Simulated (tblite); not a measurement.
**CH4N2OSi+ (SMILES N#C[SiH]([NH2+])O): GFN2-xTB**

Aim: the energy change on altering one bond length of CH4N2OSi+ at GFN2-xTB, from 2 runs. 

Program for the calculation: tblite 0.8.0.

7 further runs of the same task are left out: 7 set aside as unsound or not needed.

### 1 The molecule

The species is CH4N2OSi+ (9 atoms), meant as a doublet with charge +1. SMILES: `N#C[SiH]([NH2+])O`. The shape is that of a GFN2-xTB optimisation. This is one conformer, not always the lowest.

Bond lengths: N1–C2 1.132 Å, C2–Si3 1.931 Å, Si3–N4 1.710 Å, Si3–O5 1.574 Å, Si3–H6 1.462 Å, N4–H7 1.011 Å, N4–H8 1.012 Å, O5–H9 0.956 Å. Some angles: N1–C2–Si3 178.5°, C2–Si3–N4 101.7°, C2–Si3–O5 103.3°, N4–Si3–O5 119.1°, C2–Si3–H6 101.6°, N4–Si3–H6 113.0°, O5–Si3–H6 114.8°, Si3–N4–H7 123.8°, Si3–N4–H8 125.1°, Si3–O5–H9 142.1°.

### 2 Energy and gradient at GFN2-xTB

Input file run.py:

```python
import json
import numpy as np
from ase import Atoms
from ase.units import Bohr
from tblite.ase import TBLite
from ase.units import Hartree
from ase.units import Debye

molecule = Atoms(["N", "C", "Si", "N", "O", "H", "H", "H", "H"], positions=Bohr * np.array([
    [4.618661, -1.291949, 2.537770],
    [2.953113, -0.468463, 1.478522],
    [0.066896, 0.952611, -0.245003],
    [-1.143473, -1.641643, -1.742176],
    [-1.491636, 2.208617, 1.956282],
    [1.273222, 2.735227, -1.975879],
    [-0.224273, -2.602814, -3.114722],
    [-2.869190, -2.397174, -1.409849],
    [-3.183319, 2.505607, 2.515036],
]))
start = molecule.get_positions()

molecule.calc = TBLite(
    method="GFN2-xTB",
    charge=1,
    multiplicity=2,
    accuracy=0.1,
    spin_polarization=1.0,
)
print(f"Energy: {molecule.get_potential_energy() / Hartree:.6f} Eh")
print(f"Dipole: {np.linalg.norm(molecule.get_dipole_moment()) / Debye:.4f} D")
for a, q in zip(molecule, molecule.get_charges()):
    print(f"{a.symbol}{a.index + 1} {q:+.4f}")
print("Forces (eV/angstrom):")
for a, F in zip(molecule, molecule.get_forces()):
    print(f"{a.symbol:<2} {F[0]:11.6f} {F[1]:11.6f} {F[2]:11.6f}")
json.dump(dict(energy=molecule.get_potential_energy(), forces=molecule.get_forces().tolist(), dipole=molecule.get_dipole_moment().tolist(), charges=molecule.get_charges().tolist(),
               symbols=molecule.get_chemical_symbols(), start=start.tolist(), final=molecule.positions.tolist()), open("results.json", "w"))
```

Launch:

```sh
python run.py
```

Output:

```text
------------------------------------------------------------
  cycle        total energy    energy error   density error
------------------------------------------------------------
      1     -15.00735747031  -1.5230966E+01   2.3222794E-01
      2     -15.19523665280  -1.8787918E-01   1.4539199E-01
      3     -15.26486607518  -6.9629422E-02   1.0616548E-01
      4     -15.32444678359  -5.9580708E-02   4.7366459E-02
      5     -15.32033697826   4.1098053E-03   3.5514296E-02
      6     -15.31719978011   3.1371982E-03   2.8429936E-02
      7     -15.32850335819  -1.1303578E-02   7.2893008E-03
      8     -15.32864950036  -1.4614217E-04   5.2572701E-03
      9     -15.32868731224  -3.7811873E-05   2.6664266E-03
     10     -15.32876632255  -7.9010311E-05   1.0438006E-03
     11     -15.32877448473  -8.1621838E-06   4.0237588E-04
     12     -15.32877486149  -3.7675702E-07   2.5431682E-04
     13     -15.32877542003  -5.5854494E-07   1.0204353E-04
     14     -15.32877547678  -5.6744437E-08   3.3279997E-05
     15     -15.32877548164  -4.8647877E-09   1.3213000E-05
     16     -15.32877548176  -1.1316104E-10   7.7841330E-06
     17     -15.32877548216  -3.9993608E-10   2.4713482E-06
     18     -15.32877548219  -3.6065373E-11   8.2523026E-07
------------------------------------------------------------

 total:                                   0.022 sec
Energy: -15.328775 Eh
Dipole: 2.8606 D
N1 +0.0374
C2 +0.0637
Si3 +0.5818
N4 -0.2868
O5 -0.3504
H6 +0.0989
H7 +0.2377
H8 +0.2381
H9 +0.3795
Forces (eV/angstrom):
N     0.029603   -0.013102    0.024146
C    -0.045449    0.017510   -0.040659
Si    0.041717    0.017685    0.069776
N    -0.017896   -0.033944   -0.014660
O    -0.004756   -0.007275   -0.001117
H    -0.001456    0.009046   -0.025089
H    -0.000228    0.001091   -0.002585
H     0.001604    0.005898   -0.004477
H    -0.003139    0.003090   -0.005334
```

Wall time 0.59 s (1 thread of Intel Xeon at 2.50GHz (Skylake/Cascade Lake), shared host).

### 3 The distorted shape, same level

Input file script.py:

```python
import json
import numpy as np
from ase import Atoms
from ase.units import Bohr
from tblite.ase import TBLite
from ase.units import Hartree
from ase.units import Debye

atoms = Atoms(["N", "C", "Si", "N", "O", "H", "H", "H", "H"], positions=Bohr * np.array([
    [5.051544, -1.505086, 2.796269],
    [3.385996, -0.681600, 1.737021],
    [0.066896, 0.952611, -0.245003],
    [-1.143473, -1.641643, -1.742176],
    [-1.491636, 2.208617, 1.956282],
    [1.273222, 2.735227, -1.975879],
    [-0.224273, -2.602814, -3.114722],
    [-2.869190, -2.397174, -1.409849],
    [-3.183319, 2.505607, 2.515036],
]))
start = atoms.get_positions()

atoms.calc = TBLite(
    method="GFN2-xTB",
    charge=1,
    multiplicity=2,
    accuracy=0.1,
    spin_polarization=1.0,
    verbosity=0,
)
print(f"Potential energy: {atoms.get_potential_energy() / Hartree:.6f} Eh")
print(f"Dipole: {np.linalg.norm(atoms.get_dipole_moment()) / Debye:.4f} D")
for a, q in zip(atoms, atoms.get_charges()):
    print(f"{a.symbol}{a.index + 1} {q:+.4f}")
print("Forces (eV/angstrom):")
for a, F in zip(atoms, atoms.get_forces()):
    print(f"{a.symbol:<2} {F[0]:11.6f} {F[1]:11.6f} {F[2]:11.6f}")
json.dump(dict(energy=atoms.get_potential_energy(), forces=atoms.get_forces().tolist(), dipole=atoms.get_dipole_moment().tolist(), charges=atoms.get_charges().tolist(),
               symbols=atoms.get_chemical_symbols(), start=start.tolist(), final=atoms.positions.tolist()), open("results.json", "w"))
```

Launch:

```sh
python script.py
```

Output:

```text
Potential energy: -15.317810 Eh
Dipole: 2.3179 D
N1 +0.0548
C2 +0.0500
Si3 +0.5931
N4 -0.2924
O5 -0.3476
H6 +0.0928
H7 +0.2341
H8 +0.2354
H9 +0.3797
Forces (eV/angstrom):
N    -0.184749    0.095622   -0.116441
C    -0.966913    0.445112   -0.562555
Si    0.613880   -0.395128    0.215421
N     0.173788    0.202466    0.172472
O     0.212361   -0.090764   -0.096294
H     0.086469   -0.198942    0.262787
H     0.007826    0.014195    0.036829
H     0.046613   -0.016637    0.055523
H     0.010725   -0.055924    0.032259
```

Wall time 0.81 s (1 thread of Intel Xeon at 2.50GHz (Skylake/Cascade Lake), shared host).

### 4 Outcome

At GFN2-xTB:

| quantity | value |
| --- | --- |
| first shape: total energy | -15.32878 Eh |
| first shape: largest force on an atom | 0.083 eV/Å |
| distorted shape: total energy | -15.31781 Eh |
| distorted shape: largest force on an atom | 1.204 eV/Å |
| energy change with the C2–Si3 bond stretched from 1.931 to 2.221 Å | 0.298 eV |

With the C2–Si3 bond stretched from 1.931 to 2.221 Å the energy rises by 0.30 eV (28.8 kJ/mol). Mulliken charges (distorted shape) run from -0.35 on O5 to +0.59 on Si3.
